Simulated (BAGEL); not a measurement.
# B4H4S (closo-2-SB4 (no H on S)) at HF/STO-3G (density fitting with qzvpp-jkfit)

What is the vertical singlet–triplet gap of B4H4S (closo-2-SB4 (no H on S)) at HF/STO-3G (density fitting with qzvpp-jkfit)? 

The calculation is run with BAGEL 1.2.2.

## Step 1: The structure to begin with

B4H4S: 9 atoms, total charge 0, spin state singlet. The shape is that of a GFN2-xTB optimisation.

Bond lengths: S1–B3 1.874 Å, B2–B3 1.571 Å, S1–B4 1.872 Å, B2–B4 1.753 Å, B3–B5 1.753 Å, B4–B5 1.572 Å, B2–H6 1.163 Å, B3–H7 1.164 Å, B4–H8 1.164 Å, B5–H9 1.163 Å. Some angles: S1–B3–B2 71.5°, S1–B3–B5 68.0°, B2–B3–B5 65.5°, B3–S1–B4 89.0°, B3–B2–B4 104.2°, S1–B4–B2 68.0°, S1–B4–B5 71.6°, B2–B4–B5 65.5°, B3–B5–B4 104.2°, S1–B3–H7 122.8°.

## Step 2: A single-point energy at HF/STO-3G (density fitting with qzvpp-jkfit)

input.json

```json
{ "bagel" : [

{
  "title" : "molecule",
  "basis" : "sto-3g",
  "df_basis" : "qzvpp-jkfit",
  "angstrom" : true,
  "geometry" : [
    { "atom" : "S", "xyz" : [       0.170330,       0.890170,       1.087390 ] },
    { "atom" : "B", "xyz" : [       0.705950,      -0.687720,      -0.069610 ] },
    { "atom" : "B", "xyz" : [       0.848420,       0.763630,      -0.654850 ] },
    { "atom" : "B", "xyz" : [      -0.828940,      -0.662070,       0.777800 ] },
    { "atom" : "B", "xyz" : [      -0.801470,       0.182200,      -0.547960 ] },
    { "atom" : "H", "xyz" : [       1.353070,      -1.608690,       0.224670 ] },
    { "atom" : "H", "xyz" : [       1.378160,       1.650680,      -1.190670 ] },
    { "atom" : "H", "xyz" : [      -1.308740,      -1.284880,       1.636060 ] },
    { "atom" : "H", "xyz" : [      -1.516780,       0.756690,      -1.262820 ] }
  ]
},

{
  "title" : "hf"
},

{
  "title" : "print",
  "file" : "orbitals.molden",
  "orbitals" : true
}

]}
```

Started as:

```bash
$ BAGEL_NUM_THREADS=1 BAGEL input.json > input.out
```

Log:

```text
* using 1 threads per process

  ===============================================================
  ===============================================================

  *** Geometry ***

  { "atom" : "S", "xyz" : [      0.321877,      1.682178,      2.054869 ] },
  { "atom" : "B", "xyz" : [      1.334052,     -1.299602,     -0.131544 ] },
  { "atom" : "B", "xyz" : [      1.603281,      1.443052,     -1.237487 ] },
  { "atom" : "B", "xyz" : [     -1.566470,     -1.251131,      1.469829 ] },
  { "atom" : "B", "xyz" : [     -1.514559,      0.344308,     -1.035494 ] },
  { "atom" : "H", "xyz" : [      2.556932,     -3.039984,      0.424565 ] },
  { "atom" : "H", "xyz" : [      2.604345,      3.119333,     -2.250040 ] },
  { "atom" : "H", "xyz" : [     -2.473160,     -2.428071,      3.091705 ] },
  { "atom" : "H", "xyz" : [     -2.866299,      1.429937,     -2.386384 ] },

  Number of auxiliary basis functions:      500

  Since a DF basis is specified, we compute 2- and 3-index integrals:
    o Being stored without compression. Storage requirement is 0.004 GB

  Number of basis functions:       33
  Number of electrons      :       40

    * METHOD: MOLECULE                             0.20

  *** RHF ***

  === Nuclear Repulsion ===
   164.7381944425

      * DIIS with orbital gradients will be used.

  === RHF iteration (sto-3g) ===
      0       -492.86350034          0.01121058           0.03
      1       -492.92391583          0.00294123           0.03
      2       -492.92844487          0.00087005           0.03
      3       -492.92875418          0.00023495           0.03
      4       -492.92878107          0.00006874           0.03
      5       -492.92878480          0.00001771           0.03
      6       -492.92878505          0.00000516           0.03
      7       -492.92878507          0.00000178           0.03
      8       -492.92878507          0.00000074           0.03
      9       -492.92878507          0.00000034           0.03
     10       -492.92878507          0.00000010           0.02
     11       -492.92878507          0.00000004           0.03
     12       -492.92878507          0.00000002           0.03
     13       -492.92878507          0.00000001           0.03
    * SCF iteration converged.

    * Permanent dipole moment:
           (   -0.062731,    -0.338372,    -0.414820) a.u.

    * METHOD: HF                                   0.43

    * METHOD: PRINT                                0.00

  ===============================================================
```

It took 0.79 s on 1 thread of Arm Neoverse V2, shared host; peak memory 0.084 GiB.

## Step 3: The triplet at the same level

hf.json

```json
{ "bagel" : [

{
  "title" : "molecule",
  "basis" : "sto-3g",
  "df_basis" : "qzvpp-jkfit",
  "angstrom" : true,
  "geometry" : [
    { "atom" : "S", "xyz" : [       0.170330,       0.890170,       1.087390 ] },
    { "atom" : "B", "xyz" : [       0.705950,      -0.687720,      -0.069610 ] },
    { "atom" : "B", "xyz" : [       0.848420,       0.763630,      -0.654850 ] },
    { "atom" : "B", "xyz" : [      -0.828940,      -0.662070,       0.777800 ] },
    { "atom" : "B", "xyz" : [      -0.801470,       0.182200,      -0.547960 ] },
    { "atom" : "H", "xyz" : [       1.353070,      -1.608690,       0.224670 ] },
    { "atom" : "H", "xyz" : [       1.378160,       1.650680,      -1.190670 ] },
    { "atom" : "H", "xyz" : [      -1.308740,      -1.284880,       1.636060 ] },
    { "atom" : "H", "xyz" : [      -1.516780,       0.756690,      -1.262820 ] }
  ]
},

{
  "title" : "uhf",
  "nopen" : 2
},

{
  "title" : "print",
  "file" : "orbitals.molden",
  "orbitals" : true
}

]}
```

Started as:

```bash
$ BAGEL_NUM_THREADS=1 BAGEL hf.json > hf.out
```

Log:

```text
* using 1 threads per process

  ===============================================================
  ===============================================================

  *** Geometry ***

  { "atom" : "S", "xyz" : [      0.321877,      1.682178,      2.054869 ] },
  { "atom" : "B", "xyz" : [      1.334052,     -1.299602,     -0.131544 ] },
  { "atom" : "B", "xyz" : [      1.603281,      1.443052,     -1.237487 ] },
  { "atom" : "B", "xyz" : [     -1.566470,     -1.251131,      1.469829 ] },
  { "atom" : "B", "xyz" : [     -1.514559,      0.344308,     -1.035494 ] },
  { "atom" : "H", "xyz" : [      2.556932,     -3.039984,      0.424565 ] },
  { "atom" : "H", "xyz" : [      2.604345,      3.119333,     -2.250040 ] },
  { "atom" : "H", "xyz" : [     -2.473160,     -2.428071,      3.091705 ] },
  { "atom" : "H", "xyz" : [     -2.866299,      1.429937,     -2.386384 ] },

  Number of auxiliary basis functions:      500

  Since a DF basis is specified, we compute 2- and 3-index integrals:
    o Being stored without compression. Storage requirement is 0.004 GB

  Number of basis functions:       33
  Number of electrons      :       40

    * METHOD: MOLECULE                             0.20

  *** Open-shell HF ***

  === Nuclear Repulsion ===
   164.7381944425

      * DIIS with orbital gradients will be used.

  === UHF iteration (sto-3g) ===
      0       -492.74143438          0.02373175           0.05
      1       -492.81811717          0.00707840           0.05
      2       -492.82574113          0.00256323           0.05
      3       -492.82682585          0.00082891           0.05
      4       -492.82712752          0.00019802           0.05
      5       -492.82719030          0.00005927           0.05
      6       -492.82719780          0.00001776           0.05
      7       -492.82719823          0.00000800           0.05
      8       -492.82719836          0.00000418           0.05
      9       -492.82719840          0.00000206           0.05
     10       -492.82719840          0.00000089           0.05
     11       -492.82719840          0.00000039           0.05
     12       -492.82719840          0.00000021           0.05
     13       -492.82719840          0.00000008           0.05
     14       -492.82719840          0.00000004           0.05
     15       -492.82719840          0.00000002           0.05
     16       -492.82719840          0.00000001           0.05
     17       -492.82719840          0.00000001           0.05
    * SCF iteration converged.

    * S^2 (UHF) is 2.0208

    * Permanent dipole moment:
           (   -0.017595,    -0.083269,    -0.098786) a.u.

    * METHOD: UHF                                  1.02

    * METHOD: PRINT                                0.00

  ===============================================================
```

Wall time 1.4 s (1 thread of Arm Neoverse V2, shared host); peak memory 0.084 GiB.

## Step 4: What came out

Level: HF/STO-3G (density fitting with qzvpp-jkfit).

| quantity | value |
| --- | --- |
| singlet: total energy | -492.92879 Eh |
| singlet: dipole moment | 1.37 D |
| singlet: HOMO energy | -7.82 eV |
| singlet: LUMO energy | 4.10 eV |
| singlet: HOMO–LUMO gap | 11.92 eV |
| triplet: total energy | -492.82720 Eh |
| triplet: dipole moment | 0.33 D |
| triplet: ⟨S²⟩ | 2.021 |
| vertical energy of the triplet above the singlet | 2.764 eV |

What this shows: At this shape the triplet lies 2.76 eV (64 kcal/mol) above the singlet. In a minimal basis such a difference can be off by several eV, whatever the method.
